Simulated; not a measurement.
# Li2Se: how the settings move a single-point run

How sensitive is a single-point run of Li2Se to its settings? A reference run comes first, then one run with altered input.

Method: reference: DFT, r2SCAN, all-electron PAW with datasets made for the crystal, scalar-relativistic.

## Step 1: The system as given

The structure is cubic, space group Fm-3m (No. 225). The conventional cell has a = 5.952 Å, b = 5.952 Å, c = 5.952 Å, α = 90.00°, β = 90.00°, γ = 90.00°. Around Li (site symmetry -43m) lie 4 Se at 2.58 Å. Around Se (site symmetry m-3m) lie 8 Li at 2.58 Å.

As a file:

```
CELL_PARAMETERS angstrom
0.00000 2.97604 2.97604
2.97604 0.00000 2.97604
2.97604 2.97604 0.00000
ATOMIC_POSITIONS crystal
Li 0.75000 0.75000 0.75000
Li 0.25000 0.25000 0.25000
Se 0.00000 0.00000 0.00000
```

## Step 2: The reference run

input.yaml

```yaml
crystal:
  lattice:
    - [0.0, 2.9760442648, 2.9760442648]
    - [2.9760442648, 0.0, 2.9760442648]
    - [2.9760442648, 2.9760442648, 0.0]
  atoms:
    - { symbol: Li, position: [0.75, 0.75, 0.75] }
    - { symbol: Li, position: [0.25, 0.25, 0.25] }
    - { symbol: Se, position: [0.0, 0.0, 0.0] }
kpoints:
  mp_grid: { grid: [8, 8, 8] }
scf:
  occupations: { method: fermi_dirac, width: 0.03 }
hamiltonian:
  xc: r2scan
  pseudopotentials: { kind: all_electron, datasets: crystal }
output:
  forces: true
  stress: true
  eigenvalues: true
  efg: { contact_densities: true }
```

Run with:

```console
$ dft run input.yaml --threads 1 --pin off --max-ram 3072MiB --backend cpu --events-out ev --progress --plain --runs-dir out
```

Excerpt of the output:

```text
[...]
Basis set: ecut = 160 eV, 259 PW (Γ), exchange–correlation on 72×72×72 points (27 copies of the dense FFT grid, shifted against one another)
[...]
k-points: 29 of 512
[...]
SCF iter   1: F=—  HF=-66551.666346 eV  |F-HF|=—  |Δ(HF+E_count)|=         —  Δρ=2.57e-2  dr2=7.67e-1  dr2_τ=8.40e-3  ethr=6.70e-3  ⟨swp⟩=3.2  Hψ=1816  notcnv=0
preconditioner: auto → none  [insulator: Δε(μ)=3.724 eV  Ē_g=11.707 eV  σ=0.030 eV  W_gap=1.00  n_scr=14 (ndim 8)  ℏωp=14.5 eV  f_vac=0.000  D(μ)=0.00/eV (n_scr^D=0)  ε∞_Penn≈2.5]
[...]
SCF iter   2: F=—  HF=-66551.640028 eV  |F-HF|=—  |Δ(HF+E_count)|=   2.63e-2  Δρ=1.11e-2  dr2=7.28e-2  dr2_τ=2.33e-3  ethr=6.04e-4  ⟨swp⟩=2.3  Hψ=1468  notcnv=0  defer=3
[...]
SCF iter   8: F=—  HF=-66551.675394 eV  |F-HF|=—  |Δ(HF+E_count)|=   2.77e-6  Δρ=1.05e-5  dr2=1.17e-8  dr2_τ=4.90e-9  ethr=6.08e-10  ⟨swp⟩=3.8  Hψ=666  notcnv=0
SCF iter   9: F=-66551.675394 eV  HF=-66551.675394 eV  |F-HF|=1.31e-10  |Δ(HF+E_count)|=   1.35e-7  Δρ=1.41e-6  dr2=1.22e-9  dr2_τ=4.39e-11  ethr=9.79e-11  ⟨swp⟩=3.7  Hψ=612  notcnv=0
[...]
SCF converged after 9 iterations
Free energy (F): -66551.675391 eV
[...]
E sigma→0 (E₀):  -66551.675391 eV
[...]
Fermi energy:    5.251850 eV
[...]
  P = ⅓ Tr σ = 0.6054 GPa (6.054 kbar)
[...]
```

Wall time 5.7 s (1 thread of Arm Neoverse V1, shared host); peak memory 0.39 GiB.

## Step 3: Variant: lower_state_search full

input.yaml, as its differences from that of step 2:

```diff
@@ -13,2 +13,3 @@
   occupations: { method: fermi_dirac, width: 0.03 }
+  lower_state_search: full
 hamiltonian:
```

Run with:

```console
$ dft run input.yaml --threads 1 --pin off --max-ram 3072MiB --backend cpu --events-out ev --progress --plain --runs-dir out
```

Output (excerpt; [...] marks lines left out):

```text
[...]
the run goes by scf.lower_state_search full: where its kind and settings allow, a search for a lower-energy state can add stability tests and further SCF calculations, which can take many times as long as the SCF (see the manual's entry of the key); standard usually adds fewer, off none
[...]
Pseudopotentials: kind: all_electron
Pseudopotential: Li, paw, valence charge 3, recommended cutoff 160 eV (normal), Koelling and Harmon's equation, gaussian nucleus
Pseudopotential: Se, paw, valence charge 6, recommended cutoff 160 eV (normal), Koelling and Harmon's equation, gaussian nucleus
Functional definition: r2SCAN
[...]
Crystal: 3 atoms, lattice volume = 52.717 Å³
Basis set: ecut = 160 eV, 259 PW (Γ), exchange–correlation on 72×72×72 points (27 copies of the dense FFT grid, shifted against one another)
Bands: 10, of which v1, the nominal top of the filled ones, is band 6 counted from 1 (5 counted from 0)
Symmetry: 48 space group operations
Space group: Fm-3m (ITA 225), of the structure as read, at distance tolerance 3.7e-5 Å
k-points: 29 of 512
[...]
SCF iter   1: F=—  HF=-66551.666346 eV  |F-HF|=—  |Δ(HF+E_count)|=         —  Δρ=2.57e-2  dr2=7.67e-1  dr2_τ=8.40e-3  ethr=6.70e-3  ⟨swp⟩=3.2  Hψ=1816  notcnv=0
[...]
SCF iter   3: F=-66551.675392 eV  HF=-66551.675392 eV  |F-HF|=7.28e-11  |Δ(HF+E_count)|=   1.60e-8  Δρ=3.47e-7  dr2=1.31e-10  dr2_τ=7.44e-12  ethr=1.00e-12  ⟨swp⟩=4.0  Hψ=6095  notcnv=0
[...]
Past the cutoffs: a stress includes 0.0021 GPa for waves and charges beyond them, in addition to the slope of what the spheres take
In the spheres:  the bands' charges fall short by 1.8e-8 e at most (sound up to 1e-3)
Fermi energy:    5.251850 eV
[...]
  The terms above E_closure are by the made datasets' own strengths, without shells solved beside the bands.
--- Forces (eV/Å), atoms counted from 1 ---
  atom   1  Li     0.00000000     0.00000000     0.00000000
  atom   2  Li     0.00000000     0.00000000     0.00000000
  atom   3  Se    -0.00000000     0.00000000     0.00000000
[...]
--- Stress (GPa, compression-positive) ---
        0.605367      -0.000000       0.000000
       -0.000000       0.605367       0.000000
        0.000000       0.000000       0.605367
  P = ⅓ Tr σ = 0.6054 GPa (6.054 kbar)
--- PAW observables at the nuclei: V_zz in 10²¹ V/m², potentials from the cell's mean, atoms counted from 1 ---
  atom   1  Li V_zz =    -0.000000   η = 0.0000   by run symmetry: forbidden
            electrostatic potential = -166.188946 V   contact ρ = 94.066683 e/Å³
  atom   2  Li V_zz =    -0.000000   η = 0.0000   by run symmetry: forbidden
            electrostatic potential = -166.188946 V   contact ρ = 94.066683 e/Å³
  atom   3  Se V_zz =    -0.000000   η = 0.0000   by run symmetry: forbidden
            electrostatic potential = -4707.168046 V   contact ρ = 262531.168971 e/Å³
--- Band table (eV; the first three rows and the last of 29) ---
  k-point 0: bands = ["-42.4901", "-42.4645", "-8.3433", "3.5139", "3.5139", "3.5139", "7.6950", "9.8666"]
[...]
```

Wall time 1.7 min (1 thread of Arm Neoverse V1, shared host); peak memory 0.55 GiB.

The changed input (search for lower states) leaves the energy the same to the digits printed. Cost: 1.7 min against 5.7 s.

## Step 4: Comparison

```csv
run,ending,energy change,pressure (GPa),gap (eV),force (eV/Å),cycles,time
reference,converged,0,0.6,3.47,0.00,9,5.7 s
1: lower_state_search full,converged,0.0 meV/atom,0.6,3.47,0.00,9,1.7 min
```

Residual by cycle in the longest SCF loop of each run; runs are numbered as in the table. The quantity is the density residual dr2, in eV.

```csv
cycle,reference,run 1
1,0.767,0.767
2,0.0728,0.0728
3,0.00647,0.00647
4,2.0e-5,2.0e-5
5,7.3e-6,7.3e-6
6,1.6e-6,1.6e-6
7,7.3e-8,7.3e-8
8,1.2e-8,1.2e-8
9,1.2e-9,1.2e-9
```

What this shows: The changed input (search for lower states) leaves the energy the same to the digits printed. Cost: 1.7 min against 5.7 s.

These are semilocal Kohn-Sham gaps, which aren't the measured quantity.
